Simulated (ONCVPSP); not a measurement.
# Phosphorus: generating and testing an ONCV potential

Task: generate the file, and judge it by its errors in other configurations, its logarithmic derivatives, its ghosts and its cutoff.

The numbers are computed with ONCVPSP 4.0.1.1 (patched build) (PBEsol, scalar-relativistic, spin-unpolarised reference atom).

### Step 1. Settings

The settings as typed:

```
element                 : phosphorus (P, Z = 15)
type                    : optimised norm-conserving Vanderbilt (ONCV)
frozen core             : [Ne]
valence charge          : 5
reference configuration : 3s2 3p3
partial waves           : 3s: rc 1.15 bohr, ncon 3, nbas 7, qcut 7 1/bohr, 2 projectors, debl 3.7 Ha; 3p: rc 1.40 bohr, ncon 3, nbas 7, qcut 5.1 1/bohr, 2 projectors, debl 3.9 Ha
local potential         : polynomial inside 0.90 bohr (lpopt 4, dvloc0 0 Ha)
core correction         : Teter function, parameters optimised by the program
```

The outer shells as boxes (Hund's rule for the drawing; the calculation is spin-unpolarised):

```
[Ne] core
3s [↑↓]
3p [↑ ][↑ ][↑ ]
```

An earlier all-electron run gives the scale for the radii.

All-electron outer shells of the reference configuration (PBEsol, scalar-relativistic, ld1.x):

| shell | level (eV) | outermost node (bohr) | outermost maximum (bohr) |
| --- | --- | --- | --- |
| 2s | -173.57 | 0.14 | 0.42 |
| 2p | -124.33 | – | 0.36 |
| 3s | -13.92 | 0.66 | 1.58 |
| 3p | -5.48 | 0.64 | 1.83 |

### Step 2. The generation run

Contents of P.dat:

```
# ATOM AND REFERENCE CONFIGURATION
# atsym  z   nc   nv     iexc    psfile
  P 15.00    3    2  -116133      upf
#
#   n    l    f
    1    0    2.00
    2    0    2.00
    2    1    6.00
    3    0    2.00
    3    1    3.00
#
# PSEUDOPOTENTIAL AND OPTIMIZATION
# lmax
    1
#
#   l,   rc,      ep,       ncon, nbas, qcut
    0    1.15    0.00    3    7    7.00
    1    1.40    0.00    3    7    5.10
#
# LOCAL POTENTIAL
# lloc, lpopt,  rc(5),   dvloc0
    4    4    0.90    0.00
#
# VANDERBILT-KLEINMAN-BYLANDER PROJECTORs
# l, nproj, debl
    0    2    3.70
    1    2    3.90
#
# MODEL CORE CHARGE
# icmod, fcfact, rcfact
    4    0.30    0.00
#
# LOG DERIVATIVE ANALYSIS
# epsh1, epsh2, depsh
   -2.00    5.00    0.02
#
# OUTPUT GRID
# rlmax, drl
    6.00    0.01
#
# TEST CONFIGURATIONS
# ncnf
    4
# nvcnf
#   n    l    f
    2
    3    0    2.00
    3    1    2.00
#
    2
    3    0    2.00
    3    1    1.00
#
    2
    3    0    2.00
    3    1    0.00
#
    2
    3    0    1.00
    3    1    4.00
#
```

Launch:

```sh
oncvpsp.x < P.dat > P.out
```

What the program wrote to P.out (without the consistency checks and plot data):

```text
ONCVPSP  (Optimized Norm-Conservinng Vanderbilt PSeudopotential)
scalar-relativistic version 4.0.1.1, modified

#   n    l    f        energy (Ha)
    1    0    2.00    -7.6448628E+01
    2    0    2.00    -6.3785399E+00
    2    1    6.00    -4.5690766E+00
    3    0    2.00    -5.1144803E-01
    3    1    3.00    -2.0137692E-01

Reference configufation results
  iterations    25
  all-electron total energy (Ha)   -3.41313405D+02

Begin loop to  construct optimized pseudo wave functions
and semi-local pseudopoentials for all angular momenta

   Wellstate for l =  0  n =  5
     eigenvalue =   3.1886
     asymptotic potential =   3.6886
     half-point radius =  2.9279

Calculating optimized projector #   1

 for l=   0

    Fraction of norm inside rc  0.126278
    Optimizing pswf for qcut=   7.02 a_B^-1,  ecut=  24.61 Ha
    Residual kinetic energy error=  6.88D-04 Ha

    Energy error per electron        Cutoff
         Ha          eV             Ha
         0.01000     0.27211        7.92
         0.00100     0.02721       23.14
         0.00010     0.00272       94.62
         0.00001     0.00027      199.29

Calculating optimized projector #   2

 for l=   0

    Fraction of norm inside rc  0.075334
    Optimizing pswf for qcut=   7.02 a_B^-1,  ecut=  24.61 Ha
    Residual kinetic energy error=  1.57D-03 Ha

    Energy error per electron        Cutoff
         Ha          eV             Ha
         0.01000     0.27211       14.40
         0.00100     0.02721       30.48
         0.00010     0.00272      166.62
         0.00001     0.00027      196.35

   Wellstate for l =  1  n =  5
     eigenvalue =   3.6986
     asymptotic potential =   4.1986
     half-point radius =  2.8972

Calculating optimized projector #   1

 for l=   1

    Fraction of norm inside rc  0.152542
    Optimizing pswf for qcut=   5.10 a_B^-1,  ecut=  13.02 Ha
    Residual kinetic energy error=  3.96D-05 Ha

    Energy error per electron        Cutoff
         Ha          eV             Ha
         0.01000     0.27211        2.99
         0.00100     0.02721        4.48
         0.00010     0.00272       11.04
         0.00001     0.00027       69.65

Calculating optimized projector #   2

 for l=   1

    Fraction of norm inside rc  0.110627
    Optimizing pswf for qcut=   5.10 a_B^-1,  ecut=  13.02 Ha
    Residual kinetic energy error=  4.80D-03 Ha

    Energy error per electron        Cutoff
         Ha          eV             Ha
         0.01000     0.27211        8.29
         0.00100     0.02721       92.72
         0.00010     0.00272      148.82

Construct Vanderbilt / Kleinmman-Bylander projectors

B matrix Hermiticity error, ll=   0
   1   2   -1.7862E-04

  Orthonormal projector coefficients -1.0666E+01  4.9591E+00

B matrix Hermiticity error, ll=   1
   1   2   -1.7266E-04

  Orthonormal projector coefficients  5.7999E+00  1.4084E+00

Model core correction analysis
  based on d2Exc/dn_idn_j

d2excae - all-electron derivatives

   -3.594045D-02   -2.851755D-02
   -2.851907D-02   -2.687498D-02

d2excps - pseudofunction derivatives with no core correction

   -3.864668D-02   -3.011904D-02
   -3.012097D-02   -2.790472D-02

rms 2nd derivative error    1.838132E-03

rmatch, rhocmatch    1.0471    1.1587

Coarse scan for minimum error
  matrix elements: rms 2nd-derivative errors (mHa)
  column index : amplitude prefactor to rhocmatch
  row index : scale prefactor to rmatch

         1.500  2.000  2.500  3.000  3.500  4.000  4.500  5.000  5.500  6.000

  1.0    1.315  1.235  1.180  1.140  1.111  1.089  1.073  1.060  1.050  1.042
  1.1    1.102  0.970  0.872  0.799  0.744  0.700  0.666  0.639  0.616  0.598
  1.2    0.848  0.658  0.516  0.409  0.327  0.266  0.219  0.186  0.165  0.153
  1.3    0.558  0.313  0.160  0.163  0.254  0.350  0.437  0.514  0.585  0.649
  1.4    0.241  0.177  0.409  0.617  0.794  0.948  1.084  1.208  1.321  1.426
  1.5    0.199  0.589  0.920  1.198  1.438  1.649  1.840  2.015  2.177  2.328
  1.6    0.586  1.085  1.500  1.853  2.162  2.438  2.689  2.921  3.137  3.339
  1.7    1.034  1.635  2.139  2.574  2.958  3.304  3.620  3.912  4.183  4.438
  1.8    1.524  2.233  2.833  3.354  3.817  4.235  4.617  4.970  5.298  5.604
  1.9    2.050  2.873  3.573  4.184  4.727  5.218  5.665  6.078  6.460  6.817

Nelder-Mead iteration
 converged in   8 steps
amplitude prefactor, scale prefactor
    6.1340    1.2039

Optimized Teter model core charge

d2excps - pseudofunction derivatives with core correction

   -3.574395D-02   -2.863051D-02
   -2.863253D-02   -2.703424D-02

rms 2nd derivative error    1.496722E-04

Pseudoatom total energy   -6.417563

Diagnostic tests using Vanderbilt-Kleinman-Bylander pseudopotentials
  1 or more projectors used as specified by nproj input data

   l    rcore       rmatch      e in        delta e   norm test  slope test

   0   1.1522615   1.1872467  -0.5114480  -0.0000735   0.9999263   1.0002188
run_diag: lschvkbbe ERROR   2   1   0  60  3.18855197E+00  2.81969677E+00
   0   1.1522615   1.1872467   3.1885520  -0.3688552   0.1007480   0.1281886

   1   1.4037327   1.4463531  -0.2013769  -0.0000202   0.9999492   1.0001524
   1   1.4037327   1.4463531   3.6986231   0.0002023   1.0004263   1.0004263

 Testing for bound ghosts
   n   l    E NL Schr. Eq   E Basis Diag.   E Cutoff

       0                       -6.687328    195.07  WARNING - GHOST(-)
   1   0       -0.511522       -0.444076    195.07

   2   1       -0.201397       -0.150425    111.56

 Testing for highly-localized positive-energy ghosts
       l    <radius>/rc     E Basis Diag.   E Cutoff

Test configuration 0

   n   l     f        eae           eps        diff
   1   0  2.0000  -76.44862841
   2   0  2.0000   -6.37853986
   2   1  6.0000   -4.56907659
   3   0  2.0000   -0.51144803   -0.51152150   -7.35D-05
   3   1  3.0000   -0.20137692   -0.20139716   -2.02D-05

    Total energies and differences
      AE_ref= -3.41313405D+02  AE_tst= -3.41313405D+02  dif=  0.00D+00
      PS_ref= -6.41756340D+00  PS_tst= -6.41756340D+00  dif=  2.66D-15
      PSP excitation error= -2.66D-15

Test configuration 1

   n   l     f        eae           eps        diff
   1   0  2.0000  -76.84685028
   2   0  2.0000   -6.76886262
   2   1  6.0000   -4.96014388
   3   0  2.0000   -0.85361955   -0.85359136    2.82D-05
   3   1  2.0000   -0.52112793   -0.52102948    9.84D-05

    Total energies and differences
      AE_ref= -3.41313405D+02  AE_tst= -3.40957002D+02  dif=  3.56D-01
      PS_ref= -6.41756340D+00  PS_tst= -6.06115815D+00  dif=  3.56D-01
      PSP excitation error= -1.91D-06

Test configuration 2

   n   l     f        eae           eps        diff
   1   0  2.0000  -77.33751556
   2   0  2.0000   -7.24264896
   2   1  6.0000   -5.43541786
   3   0  2.0000   -1.24568710   -1.24529975    3.87D-04
   3   1  1.0000   -0.89082118   -0.89024522    5.76D-04

    Total energies and differences
      AE_ref= -3.41313405D+02  AE_tst= -3.40254658D+02  dif=  1.06D+00
      PS_ref= -6.41756340D+00  PS_tst= -5.35907310D+00  dif=  1.06D+00
      PSP excitation error=  2.57D-04

Test configuration 3

   n   l     f        eae           eps        diff
   1   0  2.0000  -77.91121725
   2   0  2.0000   -7.78884826
   2   1  6.0000   -5.98397377
   3   0  2.0000   -1.67407012   -1.67283518    1.23D-03

    Total energies and differences
      AE_ref= -3.41313405D+02  AE_tst= -3.39162989D+02  dif=  2.15D+00
      PS_ref= -6.41756340D+00  PS_tst= -4.26841216D+00  dif=  2.15D+00
      PSP excitation error=  1.26D-03

Test configuration 4

   n   l     f        eae           eps        diff
   1   0  2.0000  -76.50625295
   2   0  2.0000   -6.43484069
   2   1  6.0000   -4.62487762
   3   0  1.0000   -0.53739209   -0.53766362   -2.72D-04
   3   1  4.0000   -0.22212799   -0.22214196   -1.40D-05

    Total energies and differences
      AE_ref= -3.41313405D+02  AE_tst= -3.41000694D+02  dif=  3.13D-01
      PS_ref= -6.41756340D+00  PS_tst= -6.10468884D+00  dif=  3.13D-01
      PSP excitation error= -1.63D-04
```

Run time: 6.5 s. Hardware: 1 thread of Neoverse-N1, shared host.

All-electron and pseudo partial waves u(r) = r·R(r), from the program's wave files:

| r (bohr) | 3p AE | 3p PS |
| --- | --- | --- |
| 0.070 | -0.0795 | 0.0026 |
| 0.140 | -0.1942 | 0.0104 |
| 0.210 | -0.2705 | 0.0234 |
| 0.280 | -0.2972 | 0.0415 |
| 0.350 | -0.2821 | 0.0643 |
| 0.420 | -0.2365 | 0.0916 |
| 0.490 | -0.1711 | 0.1228 |
| 0.560 | -0.0945 | 0.1574 |
| 0.630 | -0.0128 | 0.1949 |
| 0.700 | 0.0696 | 0.2348 |
| 0.770 | 0.1496 | 0.2766 |
| 0.840 | 0.2253 | 0.3194 |
| 0.910 | 0.2954 | 0.3625 |
| 0.980 | 0.3593 | 0.4049 |
| 1.050 | 0.4168 | 0.4457 |
| 1.120 | 0.4679 | 0.4845 |
| 1.190 | 0.5128 | 0.5207 |
| 1.260 | 0.5514 | 0.5541 |
| 1.330 | 0.5842 | 0.5846 |
| 1.400 | 0.6113 | 0.6113 |
| 1.470 | 0.6332 | 0.6332 |
| 1.540 | 0.6503 | 0.6503 |
| 1.610 | 0.6631 | 0.6631 |
| 1.680 | 0.6719 | 0.6719 |
| 1.750 | 0.6772 | 0.6772 |
| 1.820 | 0.6793 | 0.6793 |

Densities times 4π (e/bohr³); a dash where the program caps the true core:

| r (bohr) | pseudo valence | true core | model core |
| --- | --- | --- | --- |
| 0.070 | 0.4181 | – | 7.038 |
| 0.210 | 0.4293 | – | 6.509 |
| 0.350 | 0.4607 | – | 5.56 |
| 0.490 | 0.5305 | – | 4.377 |
| 0.630 | 0.6492 | – | 3.162 |
| 0.770 | 0.8062 | – | 2.083 |
| 0.910 | 0.9759 | 3.093 | 1.242 |
| 1.050 | 1.132 | 1.136 | 0.6608 |
| 1.190 | 1.227 | 0.4186 | 0.3081 |
| 1.330 | 1.217 | 0.1549 | 0.1219 |
| 1.470 | 1.127 | 0.0578 | 0.03886 |
| 1.610 | 0.9918 | 0.02162 | 0.008825 |
| 1.750 | 0.8423 | 0.008145 | 0.00101 |

### Step 3. The configuration tests of the same run

Energies count from the reference configuration 3s2 3p3; the error is all-electron less pseudo.

```tsv
valence configuration	charge	ΔE all-electron (eV)	error AE − PS (meV)
3s2 3p2	+1	9.698	-0.1
3s2 3p1	+2	28.810	+7.0
3s2 3p0	+3	58.516	+34
3s1 3p4	0	8.509	-4.4
```

### Step 4. Logarithmic derivatives

Taken from the files of the generation run. The phase is arctan(r·R′/R) of the radial function R, unwrapped, with energies in Ha. A pole is an energy at which the radial function vanishes at the test radius. The pseudo phase is shifted by a multiple of π to meet the all-electron one at the reference energy. Levels narrower than the energy grid can be missing from the poles. The last column is the largest difference on the grid between −0.5 and +0.5 Ha.

| channel | radius (bohr) | reference (Ha) | poles AE | poles PS | window around the reference with phases within 0.05 rad (Ha) | largest difference near zero (rad) |
| --- | --- | --- | --- | --- | --- | --- |
| s | 1.17 | -0.51 | none | none | the whole range | 0.001 |
| p | 1.42 | -0.20 | 4.01 | 4.01 | the whole range | 0.001 |

Phases (rad) along the scan:

| E (Ha) | p AE | p PS | s AE | s PS |
| --- | --- | --- | --- | --- |
| -1.98 | 0.968 | 0.954 | 0.876 | 0.876 |
| -1.62 | 0.857 | 0.846 | 0.772 | 0.772 |
| -1.26 | 0.698 | 0.691 | 0.639 | 0.639 |
| -0.90 | 0.465 | 0.460 | 0.469 | 0.468 |
| -0.54 | 0.132 | 0.131 | 0.254 | 0.254 |
| -0.18 | -0.266 | -0.266 | 0.003 | 0.002 |
| 0.18 | -0.629 | -0.630 | -0.261 | -0.262 |
| 0.54 | -0.895 | -0.897 | -0.505 | -0.506 |
| 0.90 | -1.076 | -1.078 | -0.709 | -0.709 |
| 1.26 | -1.201 | -1.203 | -0.869 | -0.870 |
| 1.62 | -1.290 | -1.292 | -0.994 | -0.994 |
| 1.98 | -1.358 | -1.360 | -1.090 | -1.091 |
| 2.34 | -1.411 | -1.413 | -1.167 | -1.167 |
| 2.70 | -1.455 | -1.456 | -1.228 | -1.228 |
| 3.06 | -1.492 | -1.492 | -1.279 | -1.279 |
| 3.42 | -1.524 | -1.524 | -1.321 | -1.321 |
| 3.78 | -1.553 | -1.553 | -1.357 | -1.357 |
| 4.14 | -1.580 | -1.580 | -1.387 | -1.387 |
| 4.50 | -1.606 | -1.607 | -1.414 | -1.414 |
| 4.86 | -1.632 | -1.635 | -1.438 | -1.438 |

### Step 5. Convergence and ghost test

Read off the output, the cutoffs (Ha) at which the residual kinetic energy of the hardest occupied pseudo-wave falls to 1 and 0.1 mHa per electron: 23 Ha and 95 Ha.

The program's own ghost test: GHOST(-) flagged for s at -182.0 eV; no localised positive-energy state flagged.

Cutoff (Ha) at which the first wave of each channel reaches a given error (Ha per electron):

| error | s | p |
| --- | --- | --- |
| 1.0e-02 | 7.9 | 3.0 |
| 3.2e-03 | 18.7 | 3.7 |
| 1.0e-03 | 23.1 | 4.5 |
| 3.2e-04 | 40.5 | 8.4 |
| 1.0e-04 | 94.6 | 11.0 |
| 3.2e-05 | 137.0 | 14.7 |
| 1.0e-05 | 199.3 | 69.7 |

### Step 6. Results

| quantity | value |
| --- | --- |
| cutoffs for 1 and 0.1 mHa per electron, occupied waves | 23 Ha and 95 Ha |
| bound ghosts | s at -181.97 eV |
| GHOST(+) flags | none at low energy |
| largest test error (AE − PS) | +34 meV, for 3s2 3p0 |
| largest phase difference near zero energy, channels read | 0.001 rad |
| rms error of d²Exc/dn², without and with the model core | 1.84 and 0.15 mHa |

**Reading.** It has a bound ghost (s), a state that the atom doesn't have, and that rules the file out. Close by lies the frozen 2s level (-173.6 eV). By total energies transferability is fair: the largest error is 34 meV on 58.5 eV, for 3s2 3p0. That test lies far up in energy; among those under 40 eV, nearer to bonding, the largest error is 7.0 meV. The potential is of middling hardness: the looser tolerance needs 23 Ha. The tighter tolerance needs 95 Ha, and converged work needs a cutoff nearer that. At the looser tolerance the 3s wave is the slowest; 3p needs 4 Ha. Near zero energy the phases of the channels with partial waves agree within 0.001 rad. These are tests on the free atom; a crystal test is still owed.
